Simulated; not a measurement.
# Fe: one candidate structure, part 3 of 4

Where does Fe go from the start given, black phosphorus type (Cmce, No. 64)?

DFT r2SCAN, scalar-relativistic, plane waves, PAW.

## Step 4: Coarse relaxation

File input.yaml:

```yaml
crystal:
  lattice:
    - [-1.2324727939, 1.2324727939, 3.6107022369]
    - [1.2324727939, -1.2324727939, 3.6107022369]
    - [1.2324727939, 1.2324727939, -3.6107022369]
  atoms:
    - { symbol: Fe, position: [0.851346909, 0.851346909, 0.0] }
    - { symbol: Fe, position: [0.148653091, 0.148653091, 0.0] }
basis:
  ecutwfc: 500
kpoints:
  mp_grid: { grid: [10, 10, 10] }
hamiltonian:
  xc: r2scan
scf:
  occupations: { method: gaussian, width: 0.1 }
  lower_state_search: "off"
output:
  forces: true
  stress: true
  eigenvalues: true
relax:
  adjacent_minimum: "off"
  f_tol: 0.04
  max_steps: 70
  cell: { stress_tol: 0.4 }
```

Log:

```text
Warning: RAYON_NUM_THREADS=4 ignored (pool sized by the plan → 4); use --threads N
basis.fft_grid_basis auto: the FFT boxes are laid along the combinations [[1, 0, 1], [0, 1, 1], [0, 0, 1]] of the cell's own vectors, 2.465, 2.465 and 4.009 Å long. The dense box has 18×18×30 points. Along the cell's own vectors, as sized, it would have 30×30×30, 2.78 times as many. Of the 16 symmetry operations that the crystal satisfies within crystal.symmetry.tolerance (time reversal apart; of a slab, those that keep its plane) the dense box along the cell's own vectors carries 16, and the one as laid loses 12 of those. basis.fft_grid_basis: typed keeps the cell's own vectors: state it where this run's energies or levels are differenced outside the engine with another run's, or held beside a run that keeps those vectors.
Engine: dft, x86_64-unknown-linux-gnu
Pseudopotentials: kind: paw
Pseudopotential: Fe, paw, valence charge 16, recommended cutoff 500 eV (meta_gga), Fe.paw
Functional definition: r2SCAN
  parameter k0 = 0.174
  parameter k1 = 0.065
  parameter a1 = 4.9479
  exchange = r2scan_x(k0 = k0, k1 = k1, a1 = a1)
  correlation = r2scan_c
Crystal: 2 atoms, lattice volume = 21.938 Å³
Basis set: ecut = 500 eV, 577 PW (Γ), FFT grids on a1+a3, a2+a3, a3, exchange–correlation on 72×72×120 points (64 copies of the dense FFT grid, shifted against one another)
Bands: 20, of which v1, the nominal top of the filled ones, is band 16 counted from 1 (15 counted from 0)
Symmetry: 16 space group operations
Space group: I4/mmm (ITA 139), of the structure as read, at distance tolerance 2.8e-5 Å
k-points: 102 of 1000
Non-local potential: Fe, projectors of the file, l = 0: 3, l = 1: 2, l = 2: 3, l = 3: 1
PAW form: soft (Blöchl's): semilocal exchange-correlation on the pseudo side does not see the compensation charge
PAW frozen core: Fe, regenerated for the run's functional (the file was generated under x = pbe(κ = 0.804, μ = 0.2195149727645171), c = pbe(β = 0.06672455060314922))
PAW one-centre angular grid: Fe, 590 points (default); XC on 160 Gauss nodes
Initial density: superposition of atomic densities (neutral atoms: chi_scale 0, normalization atom), corrected by the library's trained network
Initial wavefunctions: pseudopotential atomic-orbital guess
Functional: x = r2scan, c = r2scan; τ floored in thin density (d = 2e-4 eV/Å³)
SCF iter   1: F=-8969.585571 eV  HF=-8969.482929 eV  |F-HF|=1.03e-1  |Δ(HF+E_count)|=         —  Δρ=1.16e-2  dr2=1.11e-2  dr2_τ=1.15e-1  ethr=1.77e-3  ⟨swp⟩=5.2  Hψ=8541  notcnv=0
preconditioner: auto → Kerker (q_TF=auto, 2.905 Å⁻¹)  [metal: Δε(μ)=0.010 eV  Ē_g=4.742 eV  σ=0.100 eV  W_gap=0.06  n_scr=10 (ndim 8)  ℏωp=31.7 eV  f_vac=0.000  D(μ)=1.94/eV (n_scr^D=32)]
SCF iter   2: F=-8969.597234 eV  HF=-8969.606668 eV  |F-HF|=9.43e-3  |Δ(HF+E_count)|=   1.24e-1  Δρ=1.20e-2  dr2=1.77e-2  dr2_τ=2.99e-4  ethr=3.48e-5  ⟨swp⟩=2.1  Hψ=5318  notcnv=0  defer=12
SCF iter   3: F=-8969.605721 eV  HF=-8969.605306 eV  |F-HF|=4.15e-4  |Δ(HF+E_count)|=   1.36e-3  Δρ=5.15e-3  dr2=2.91e-3  dr2_τ=1.79e-4  ethr=3.48e-5  ⟨swp⟩=2.0  Hψ=3594  notcnv=0  defer=12
SCF iter   4: F=-8969.606604 eV  HF=-8969.606655 eV  |F-HF|=5.12e-5  |Δ(HF+E_count)|=   1.35e-3  Δρ=1.74e-3  dr2=3.30e-4  dr2_τ=5.02e-6  ethr=9.09e-6  ⟨swp⟩=2.0  Hψ=3248  notcnv=0  defer=12
SCF iter   5: F=-8969.606761 eV  HF=-8969.606762 eV  |F-HF|=3.56e-7  |Δ(HF+E_count)|=   1.07e-4  Δρ=7.17e-4  dr2=5.86e-5  dr2_τ=1.52e-6  ethr=1.03e-6  ⟨swp⟩=2.0  Hψ=3217  notcnv=0  defer=12
SCF iter   6: F=-8969.606782 eV  HF=-8969.606781 eV  |F-HF|=1.05e-6  |Δ(HF+E_count)|=   1.90e-5  Δρ=1.96e-4  dr2=4.61e-6  dr2_τ=9.30e-8  ethr=1.83e-7  ⟨swp⟩=2.3  Hψ=3137  notcnv=0  defer=12
SCF iter   7: F=-8969.606784 eV  HF=-8969.606784 eV  |F-HF|=1.60e-7  |Δ(HF+E_count)|=   3.17e-6  Δρ=5.39e-5  dr2=3.50e-7  dr2_τ=1.06e-8  ethr=1.44e-8  ⟨swp⟩=2.0  Hψ=2800  notcnv=0  defer=12
SCF iter   8: F=-8969.606784 eV  HF=-8969.606784 eV  |F-HF|=1.84e-8  |Δ(HF+E_count)|=   3.54e-7  Δρ=9.11e-6  dr2=1.24e-8  dr2_τ=4.15e-10  ethr=3.13e-10  ⟨swp⟩=7.0  Hψ=10282  notcnv=0
SCF 1 converged in 8 iterations: F = -8969.606784 eV  dr2 = 1.24e-8
relax step   1: F+E_penalty+E_count = -8969.60678430 eV  Δ(F+E_penalty+E_count) = +0.000e0 eV  max|allowed force component| = 8.322e-4 eV/Å  Δτ_max = 0.0000 Å  P = +0.013 GPa  Ω = 21.938 Å³  (8 SCF iters, dr2 threshold 1.00e-7 eV, accepted)
Initial density: handed on by an earlier stage of this run
Initial wavefunctions: pseudopotential atomic-orbital guess (no wavefunctions were taken with the density)
iter 1 solved again at ethr=4.84e-9 eV; its pass at ethr=3.10e-3 eV (dr2=1.55e-6 eV) is discarded
SCF iter   1: F=-8969.606784 eV  HF=-8969.606784 eV  |F-HF|=1.84e-8  |Δ(HF+E_count)|=         —  Δρ=9.08e-6  dr2=1.23e-8  dr2_τ=4.20e-10  ethr=4.84e-9  ⟨swp⟩=4.4  Hψ=16602  notcnv=0
preconditioner: auto → Kerker (q_TF=auto, 2.905 Å⁻¹)  [metal: Δε(μ)=0.020 eV  Ē_g=4.705 eV  σ=0.100 eV  W_gap=0.11  n_scr=10 (ndim 8)  ℏωp=31.7 eV  f_vac=0.000  D(μ)=1.99/eV (n_scr^D=32)]
SCF iter   2: F=-8969.606784 eV  HF=-8969.606784 eV  |F-HF|=1.20e-8  |Δ(HF+E_count)|=   7.26e-8  Δρ=5.74e-6  dr2=5.44e-9  dr2_τ=8.85e-11  ethr=3.86e-11  ⟨swp⟩=2.1  Hψ=3247  notcnv=0
SCF iter   3: F=-8969.606784 eV  HF=-8969.606784 eV  |F-HF|=1.19e-9  |Δ(HF+E_count)|=   1.34e-8  Δρ=3.99e-6  dr2=2.70e-9  dr2_τ=4.67e-11  ethr=1.70e-11  ⟨swp⟩=2.0  Hψ=2861  notcnv=0
SCF iter   4: F=-8969.606784 eV  HF=-8969.606784 eV  |F-HF|=2.15e-10  |Δ(HF+E_count)|=   3.35e-9  Δρ=1.39e-6  dr2=2.47e-10  dr2_τ=1.90e-12  ethr=4.00e-12  ⟨swp⟩=3.9  Hψ=9164  notcnv=0
SCF 2 converged in 4 iterations: F = -8969.606784 eV  dr2 = 2.47e-10
relax step   2: F+E_penalty+E_count = -8969.60678430 eV  Δ(F+E_penalty+E_count) = -9.873e-9 eV  max|allowed force component| = 8.935e-4 eV/Å  Δτ_max = 0.0000 Å  P = +0.014 GPa  Ω = 21.938 Å³  stress off target by 3.78e-2 GPa  SCF on the basis re-selected at this cell (its energy is not comparable with the rows above)  (4 SCF iters)
basis re-selected at this cell: Δ(F+E_penalty+E_count) = -9.873e-9 eV, ΔP = +0.000 GPa vs the last step (what re-selecting the basis moved, of the pressure what is left beyond the Pulay correction that the steps carried, after the strain that the cell walked since its last selection, with what the two solves' SCF thresholds leave and, on support functions, any second-order correction that the steps lacked; it is no measure of the basis error at this ecutwfc). This SCF's stress stands 3.78e-2 GPa from its target on what of the cell is left free (relax.cell.stress_tol is 4.00e-1 GPa) and its largest allowed force component is 8.94e-4 eV/Å (relax.f_tol is 4.00e-2 eV/Å): within both
SCF converged after 4 iterations
Free energy (F): -8969.606784 eV
Harris-Foulkes:  -8969.606784 eV  (|F-HF|=2.15e-10)
Internal energy: -8969.596850 eV  (E = F + TS)
E sigma→0 (E₀):  -8969.601817 eV
Entropy (-TS):   -0.009934 eV (-4.967 meV/atom)
Fermi energy:    19.104338 eV
--- Per-component energies (eV) ---
  E_band       = -451.732080
  E_kinetic    = 714.075162
  E_local      = -4306.626886  (includes V_loc(G=0)·N_el)
  E_nonlocal   = 433.169510
  E_hartree    = 1829.749102
  E_xc         = -229.324202
  E_vxc        = -340.978862  (∫ρ·V_xc dr)
  E_paw        = -2752.075063  (= ΣΔE_a)
  E_vpaw       = -635.691447  (= ΣTr[D̂ρ^β])
  E_aug_tail   = 0.000510  (compensation charges beyond the density's cutoff)
  E_vtau       = 24.822496  (kinetic-family band-sum trace: ∫τ·v_τ [+ j·A + Jᵃ·Aᵃ] dr)
  E_ewald      = -4657.986033
  E_core_change = -0.578950  (= ΣΔE_core)
  E_smearing   = -0.009934  (= −TS)
  E_closure    = 0.000000  (closes the sum)
  Σ components = -8969.606784   (vs F -8969.606784, Δ=0.00e0)
--- Forces (eV/Å), atoms counted from 1 ---
  atom   1  Fe     0.00000000     0.00000000    -0.00089354
  atom   2  Fe     0.00000000     0.00000000     0.00089354
  max |Σ_I F_I| component: 1.04e-17 eV/Å
--- Stress (GPa, compression-positive) ---
        0.037832      -0.000000       0.000000
       -0.000000       0.037832      -0.000000
        0.000000       0.000000      -0.034393
  P = ⅓ Tr σ = 0.0138 GPa (0.138 kbar)
--- Band table (eV; the first three rows and the last of 102) ---
  k-point 0: bands = ["-71.3637", "-71.1002", "-36.5658", "-35.8341", "-35.8341", "-35.6178", "-35.6178", "-35.5963", "10.2544", "14.9242", "15.1582", "17.0003", "17.0495", "18.2139", "18.2139", "18.8570", "19.0294", "19.0294", "20.2318", "22.6884"]
  k-point 1: bands = ["-71.3483", "-71.1021", "-36.5498", "-35.8661", "-35.8658", "-35.6676", "-35.6370", "-35.5744", "10.8256", "15.3174", "15.3223", "16.9472", "17.0762", "17.9532", "18.1529", "18.1774", "18.9595", "19.0944", "20.1504", "23.9823"]
  k-point 2: bands = ["-71.3081", "-71.1072", "-36.5056", "-35.9495", "-35.9088", "-35.7977", "-35.6872", "-35.5558", "12.3708", "15.6926", "16.1987", "16.2176", "17.1375", "17.4914", "17.9914", "18.2281", "18.5382", "19.3057", "20.0618", "26.5279"]
  k-point 101: bands = ["-71.2783", "-71.1858", "-36.1334", "-36.0423", "-35.8873", "-35.8873", "-35.5634", "-35.5634", "12.7732", "13.2525", "14.7069", "15.5541", "17.1750", "17.1750", "17.6450", "18.9946", "20.0768", "20.3701", "20.4641", "20.4641"]
--- Relaxed structure (1 steps of the walk, 1 accepted, 1 SCFs on fresh bases) ---
  F+E_penalty+E_count = -8969.60678430 eV   max|allowed force component| = 8.935e-4 eV/Å   (the final SCF, on the basis selected at the relaxed cell)
  cell:  # Å, volume = 21.9385 Å³
    - [-1.2324727939, 1.2324727939, 3.6107022369]
    - [1.2324727939, -1.2324727939, 3.6107022369]
    - [1.2324727939, 1.2324727939, -3.6107022369]
  atoms:
    - { symbol: Fe, position: [0.851346909, 0.851346909, 0.0] }
    - { symbol: Fe, position: [0.148653091, 0.148653091, 0.0] }
```

It took 6.3 s on 4 threads of an x86-64 CPU, shared host; peak memory 0.4 GiB.

Step by step:

```
step  E - E(step 1) (eV/cell)  largest force component (eV/Å)  pressure (GPa)  volume (Å³)
   1                   0.0000                          0.0008            0.01        21.94
   2                   0.0000                          0.0009            0.01        21.94
```

Step 1 is the start. Step 2 repeats the geometry before it on a plane-wave basis chosen anew for that cell, so its energy need not be comparable with the rows above.

Lengths and angles in the start's conventional setting:

|  | before | after | change |
| --- | --- | --- | --- |
| a (Å) | 2.465 | 2.465 | 0.0 % |
| b (Å) | 2.465 | 2.465 | 0.0 % |
| c (Å) | 7.221 | 7.221 | 0.0 % |
| volume (Å³/atom) | 10.97 | 10.97 | 0.0 % |
| shortest distance (Å) | 2.147 | 2.147 | 0.0 % |
| space group (0.01 Å) | I4/mmm | I4/mmm | same |

The run keeps the 16 symmetry operations of the start, so it could not have lowered the symmetry.

(Part 3 of 4 ends here.)
